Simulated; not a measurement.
# Sc3CoC4: a trial structure relaxed

Where does Sc3CoC4 go from the start given, Tl3VS4 type (I-43m, No. 217)?

Program: an electronic-structure code. Level of theory: DFT PBE, scalar-relativistic, plane waves, PAW. These are calculated values, not measurements.

## (1) Starting point

Symmetry: I-43m, No. 217, cubic system. The conventional cell has a = 5.773 Å, b = 5.773 Å, c = 5.773 Å, α = 90.00°, β = 90.00°, γ = 90.00°. Sc (site symmetry -42m) has 4 C at 2.36 Å in its first shell of neighbours. Co (site symmetry -43m) has 4 C at 1.67 Å in its first shell of neighbours. C (site symmetry 3m) has 1 Co at 1.67 Å and 3 Sc at 2.36 Å in its first shell of neighbours.

Coordinates:

```
Sc Co C
1.0
    -2.88625    2.88625    2.88625
     2.88625   -2.88625    2.88625
     2.88625    2.88625   -2.88625
Sc Co C
3 1 4
Direct
  0.00000 0.50000 0.50000
  0.50000 0.00000 0.50000
  0.50000 0.50000 0.00000
  0.00000 0.00000 0.00000
  0.33400 0.33400 0.33400
  0.66600 0.00000 0.00000
  0.00000 0.00000 0.66600
  0.00000 0.66600 0.00000
```

## (2) Quick check of gap, pressure and forces

Input file input.yaml:

```yaml
crystal:
  lattice:
    - [-2.8862546509, 2.8862546509, 2.8862546509]
    - [2.8862546509, -2.8862546509, 2.8862546509]
    - [2.8862546509, 2.8862546509, -2.8862546509]
  atoms:
    - { symbol: Sc, position: [0.0, 0.5, 0.5] }
    - { symbol: Sc, position: [0.5, 0.0, 0.5] }
    - { symbol: Sc, position: [0.5, 0.5, 0.0] }
    - { symbol: Co, position: [0.0, 0.0, 0.0], spin: 3.0 }
    - { symbol: C, position: [0.334, 0.334, 0.334] }
    - { symbol: C, position: [0.666, 0.0, 0.0] }
    - { symbol: C, position: [0.0, 0.0, 0.666] }
    - { symbol: C, position: [0.0, 0.666, 0.0] }
basis:
  ecutwfc: 420
kpoints:
  mp_grid: { grid: [4, 4, 4] }
hamiltonian:
  xc: pbe
scf:
  occupations: { method: gaussian, width: 0.1 }
  lower_state_search: "off"
output:
  forces: true
  stress: true
  eigenvalues: true
  populations: true
magnetization:
  spin_polarized: true
```

The run is started by

```sh
$ dft run input.yaml --threads 1 --pin off --max-ram 2560MiB --backend cpu --events-out ev --progress --plain --runs-dir out
```

The program printed, shortened:

```text
[...]
SCF converged after 20 iterations
Magnetization: 0.0000 μB (33.0000 up, 33.0000 down)
Absolute magnetization: 0.0000 μB (∫|ρ↑−ρ↓|, with the PAW one-centre terms)
Spin contamination: 0.0000 ħ² per cell (⟨S²⟩ above its minimum at these occupations)
[...]
Free energy (F): -12533.898701 eV
[...]
E sigma→0 (E₀):  -12533.878880 eV
Entropy (-TS):   -0.039642 eV (-4.955 meV/atom)
Fermi energy:    12.101664 eV
[...]
--- Forces (eV/Å), atoms counted from 1 ---
  atom   1  Sc    -0.00000000    -0.00000000    -0.00000000
  atom   2  Sc     0.00000000    -0.00000000     0.00000000
  atom   3  Sc     0.00000000     0.00000000     0.00000000
[...]
  atom   7  C     -2.24810056    -2.24810056     2.24810056
  atom   8  C     -2.24810056     2.24810056    -2.24810056
[...]
--- Stress (GPa, compression-positive) ---
        8.485100      -0.000000      -0.000000
       -0.000000       8.485100      -0.000000
       -0.000000       0.000000       8.485100
  P = ⅓ Tr σ = 8.4851 GPa (84.851 kbar)
--- Band table (eV; the first three rows and the last of 16) ---
[...]
--- Löwdin populations: 8 sites ---
  site symbol       q [e]    m [muB]
     0     Sc     10.2634     0.0000
     1     Sc     10.2634     0.0000
     2     Sc     10.2634     0.0000
     3     Co     16.0882     0.0000
     4      C      4.7224     0.0000
     5      C      4.7224     0.0000
     6      C      4.7224     0.0000
     7      C      4.7224     0.0000
  spilling = 0.003518 (of n_electrons = 66.000000)
```

Run time: 17 s. Hardware: 1 thread of Arm Neoverse V1, shared host; peak memory 0.36 GiB.

By site:

```csv
atom,Löwdin electrons
Sc1,10.26
Sc2,10.26
Sc3,10.26
Co4,16.09
C5,4.72
C6,4.72
C7,4.72
C8,4.72
```

The Löwdin counts miss 0.23 of the 66 electrons, which the atomic orbitals do not span, so they are no charges.

Read-out: pressure 8.5 GPa, largest force 3.89 eV/Å, gap on this mesh none (metal). With stress or forces this large, a rough relaxation on a coarse mesh goes ahead of the careful one.

(Part 1 of 3 ends here.)
